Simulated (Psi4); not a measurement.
# Si4H10 (SMILES [SiH3][SiH]([SiH3])[SiH3]): a chain of runs

Aim: a geometry optimisation (r2SCAN-D4/def2-SVP), then vibrational wavenumbers of Si4H10. 

Program for the calculation: Psi4 1.11.

**1. The molecule**

The species is Si4H10 (14 atoms), meant as a singlet with charge 0. As SMILES, `[SiH3][SiH]([SiH3])[SiH3]`. The shape is that of a PBE0-D4/def2-TZVP optimisation. The run starts from this shape.

Bond lengths: Si1–Si2 2.337 Å, Si2–Si3 2.337 Å, Si2–Si4 2.337 Å, Si1–H5 1.488 Å, Si1–H6 1.488 Å, Si1–H7 1.488 Å, Si2–H8 1.492 Å, Si3–H9 1.488 Å, Si3–H10 1.488 Å, Si3–H11 1.488 Å, Si4–H12 1.488 Å, Si4–H13 1.488 Å, Si4–H14 1.488 Å. Some angles: Si1–Si2–Si3 109.6°, Si1–Si2–Si4 109.6°, Si3–Si2–Si4 109.6°, Si1–Si2–H8 109.3°, Si3–Si2–H8 109.3°, Si4–Si2–H8 109.3°, Si2–Si1–H5 110.8°, Si2–Si1–H6 110.8°, Si2–Si1–H7 109.2°, Si2–Si3–H9 109.2°.

**2. A structure relaxation at r2SCAN-D4/def2-SVP (density fitting) (run 1)**

calc.in reads:

```
memory 1.6 GB

molecule system {
  0 1
  Si    -1.586600     0.449770    -1.468220
  Si    -0.437700    -0.033320     0.509060
  Si     1.124000     1.651140     0.941090
  Si     0.660040    -2.085920     0.297480
  H     -2.588800    -0.607930    -1.768740
  H     -2.287510     1.758070    -1.365710
  H     -0.615640     0.517850    -2.593590
  H     -1.409520    -0.107160     1.639330
  H      2.091010     1.722300    -0.187470
  H      1.875310     1.366450     2.193260
  H      0.452630     2.971990     1.075490
  H      1.404530    -2.417500     1.542160
  H      1.628750    -2.008150    -0.829180
  H     -0.310500    -3.177580     0.015050
  units angstrom
}

set globals {
  basis def2-SVP
  geom_maxiter 60
}

energy_value, wavefunction = opt("r2scan-d4", return_wfn=True)
```

Started as:

```
psi4 calc.in calc.out -n 1
```

calc.out:

```text
[...]
  Running in c1 symmetry.
[...]
  Nuclear repulsion =  328.836297667382325
[...]
  Multiplicity = 1
[...]
  Nalpha       = 33
  Nbeta        = 33
[...]
    Number of basis functions: 122
[...]
   @DF-RKS iter   1: -1163.39932470623557   -4.98886e-01   2.72144e-03 ADIIS/DIIS
[...]
   @DF-RKS iter   5: -1163.49446402068475   -5.61613e-11   9.04426e-09 DIIS
[...]
  @DF-RKS Final Energy: -1163.49446402068475
   => Energetics <=
    Nuclear Repulsion Energy =            327.7695813800678479
    One-Electron Energy =               -2263.6619584510140157
    Two-Electron Energy =                 859.5890724906932974
    DFT Exchange-Correlation Energy =     -87.1876964590015717
    Empirical Dispersion Energy =          -0.0034629814304064
    VV10 Nonlocal Energy =                  0.0000000000000000
    Total Energy =                      -1163.4944640206847453
[...]
 Multipole Moments:
 ------------------------------------------------------------------------------------
     Multipole            Electronic (a.u.)      Nuclear  (a.u.)        Total (a.u.)
 ------------------------------------------------------------------------------------
 L = 1.  Multiply by 2.5417464519 to convert [e a0] to [Debye]
 Dipole X            :         -0.7954963            0.7650829           -0.0304134
 Dipole Y            :         -0.0563450            0.0547551           -0.0015899
 Dipole Z            :          0.9225957           -0.8877001            0.0348956
 Magnitude           :                                                    0.0463164
[...]
  -Total Gradient:
     Atom            X                  Y                   Z
    ------   -----------------  -----------------  -----------------
       1       -0.000025333228     0.000028886307     0.000012088112
       2        0.000009235938     0.000028237714     0.000026424491
       3       -0.000003243384    -0.000062814490    -0.000032501822
       4        0.000011767638     0.000003246040     0.000003668153
       5       -0.000003026062     0.000001934008     0.000002328653
       6        0.000002865961     0.000001391104     0.000004660241
       7        0.000000603853     0.000001045819     0.000002195835
       8       -0.000000631614    -0.000000222297     0.000002148605
       9       -0.000000931805    -0.000002019004     0.000002744837
      10        0.000000959904    -0.000003054044     0.000002589841
      11        0.000003166159    -0.000000834845     0.000001279008
      12       -0.000003081674    -0.000003941908     0.000000559545
[...]
```

The script printed:

```text
Optimizer: Optimization complete!
```

Run time: 2.3 min. Hardware: 1 thread of Intel Xeon 6975P-C (Granite Rapids), shared host; peak memory 1.4 GiB.

The path in brief:

```tsv
step	energy from the first frame kept (eV)	largest force (eV/Å)
0	0.0000	0.1422
1	-0.0070	0.0366
2	-0.0067	0.0131
3	-0.0072	0.0083
4	-0.0071	0.0095
5	-0.0072	0.0078
6	-0.0070	0.0053
7	-0.0068	0.0020
8	-0.0072	0.0120
9	-0.0070	0.0036
```

After the run. Bond lengths: Si1–Si2 2.346 Å, Si2–Si3 2.346 Å, Si2–Si4 2.346 Å, Si1–H5 1.495 Å, Si1–H6 1.495 Å, Si1–H7 1.496 Å, Si2–H8 1.500 Å, Si3–H9 1.496 Å, Si3–H10 1.495 Å, Si3–H11 1.495 Å, Si4–H12 1.495 Å, Si4–H13 1.496 Å, Si4–H14 1.495 Å. Some angles: Si1–Si2–Si3 109.3°, Si1–Si2–Si4 109.2°, Si3–Si2–Si4 109.2°, Si1–Si2–H8 109.7°, Si3–Si2–H8 109.7°, Si4–Si2–H8 109.7°, Si2–Si1–H5 110.8°, Si2–Si1–H6 110.9°, Si2–Si1–H7 108.9°, Si2–Si3–H9 109.0°.

**3. The harmonic vibrations at r2SCAN-D4/def2-SVP (density fitting) (run 2)**

h10si4.dat reads:

```
memory 1600 mb

molecule molecule1 {
  Si    -1.586904     0.449961    -1.473302
  Si    -0.447432    -0.033484     0.520058
  Si     1.128800     1.652982     0.940144
  Si     0.663642    -2.087774     0.294332
  H     -2.591176    -0.613660    -1.783312
  H     -2.290995     1.765745    -1.378713
  H     -0.598630     0.515891    -2.593956
  H     -1.424022    -0.108081     1.656182
  H      2.095277     1.709386    -0.199876
  H      1.887976     1.370181     2.196996
  H      0.462251     2.985358     1.068292
  H      1.419628    -2.424032     1.539879
  H      1.631575    -1.993956    -0.841982
  H     -0.306259    -3.188899     0.006517
}

set t 500.0
set rotational_symmetry_number 3

result = frequency('r2scan-d4/def2-SVP')
print_variables()
```

Started as:

```
psi4 h10si4.dat h10si4.out -n 1
```

h10si4.out (excerpt; [...] marks lines left out):

```text
[...]
  Running in c1 symmetry.
[...]
  Nuclear repulsion =  327.769598491063164
[...]
  Multiplicity = 1
[...]
  Nalpha       = 33
  Nbeta        = 33
[...]
    Number of basis functions: 122
[...]
   @DF-RKS iter   1: -1163.40134888163129   -5.31829e-01   2.69672e-03 ADIIS/DIIS
[...]
   @DF-RKS iter  10: -1163.49446255336898   -6.13909e-12   2.54462e-09 DIIS
[...]
  @DF-RKS Final Energy: -1163.49446255336898
   => Energetics <=
    Nuclear Repulsion Energy =            327.7741330822891541
    One-Electron Energy =               -2263.6713654207860600
    Two-Electron Energy =                 859.5941874806792384
    DFT Exchange-Correlation Energy =     -87.1879547098285883
    Empirical Dispersion Energy =          -0.0034629857226595
    VV10 Nonlocal Energy =                  0.0000000000000000
    Total Energy =                      -1163.4944625533689759
[...]
  -Total Gradient:
     Atom            X                  Y                   Z
    ------   -----------------  -----------------  -----------------
       1       -0.000022666780     0.000027065063     0.000013958153
       2        0.000010528280     0.000032599107     0.000022632575
       3       -0.000003821058    -0.000062914582    -0.000032129343
       4        0.000337717404     0.000106247553    -0.000282203493
       5       -0.000003250348     0.000001711259     0.000002332860
       6        0.000003209754     0.000001120011     0.000005151387
       7        0.000000688949     0.000001030338     0.000002387608
       8       -0.000000086284    -0.000001792521     0.000003431183
       9       -0.000000748575    -0.000002022194     0.000002599408
      10        0.000000775328    -0.000003274134     0.000002793319
      11        0.000003196772    -0.000000813056     0.000001020286
      12        0.000046495581     0.000026235363    -0.000022540326
[...]
  ==> Harmonic Vibrational Analysis <==
[...]
  Freq [cm^-1]                166.9245i            40.4487i            84.2212
[...]
  Freq [cm^-1]                 97.9734             101.8962            218.4503
[...]
  Freq [cm^-1]                 935.3469            939.5690           2182.6079
[...]
  Freq [cm^-1]                2205.1599           2205.2355           2209.9786
[...]
  Freq [cm^-1]                2216.7187           2217.1430           2217.3720
[...]
  Freq [cm^-1]                2218.8587           2221.2260           2222.0748
[...]
```

Standard output:

```text
Warning: thermodynamics relations excluded imaginary frequencies: ['166.9245i' '40.4487i']
Warning: used thermodynamics relations inappropriate for low-frequency modes: ['84.2212' '97.9734' '101.8962' '218.4503' '356.4672' '413.9313'
 '419.1344' '441.7752' '457.6155' '517.7671' '563.7088' '566.4287'
 '577.8525']
```

Run time: 24 min. Hardware: 1 thread of Intel Xeon 6975P-C (Granite Rapids), shared host; peak memory 1.4 GiB.

**4. What came out**

| quantity | value |
| --- | --- |
| run 1, r2SCAN-D4/def2-SVP: total energy at the end | -1163.49446 Eh |
| run 1, r2SCAN-D4/def2-SVP: dipole moment | 0.12 D |
| run 1, r2SCAN-D4/def2-SVP: HOMO energy | -7.28 eV |
| run 1, r2SCAN-D4/def2-SVP: LUMO energy | -0.72 eV |
| run 1, r2SCAN-D4/def2-SVP: HOMO–LUMO gap | 6.56 eV |
| run 1, r2SCAN-D4/def2-SVP: dispersion energy | -9.09 kJ/mol |
| run 2, r2SCAN-D4/def2-SVP: lowest harmonic wavenumber | 167i cm⁻¹ (imaginary) |
| run 2, r2SCAN-D4/def2-SVP: highest harmonic wavenumber | 2222 cm⁻¹ |

**Reading.** The optimisation (run 1, r2SCAN-D4/def2-SVP) took 10 steps and changed the energy by -0.007 eV. 2 modes are imaginary (lowest 167i cm⁻¹): a higher-order saddle point, unless the integration grid spoils the Hessian.
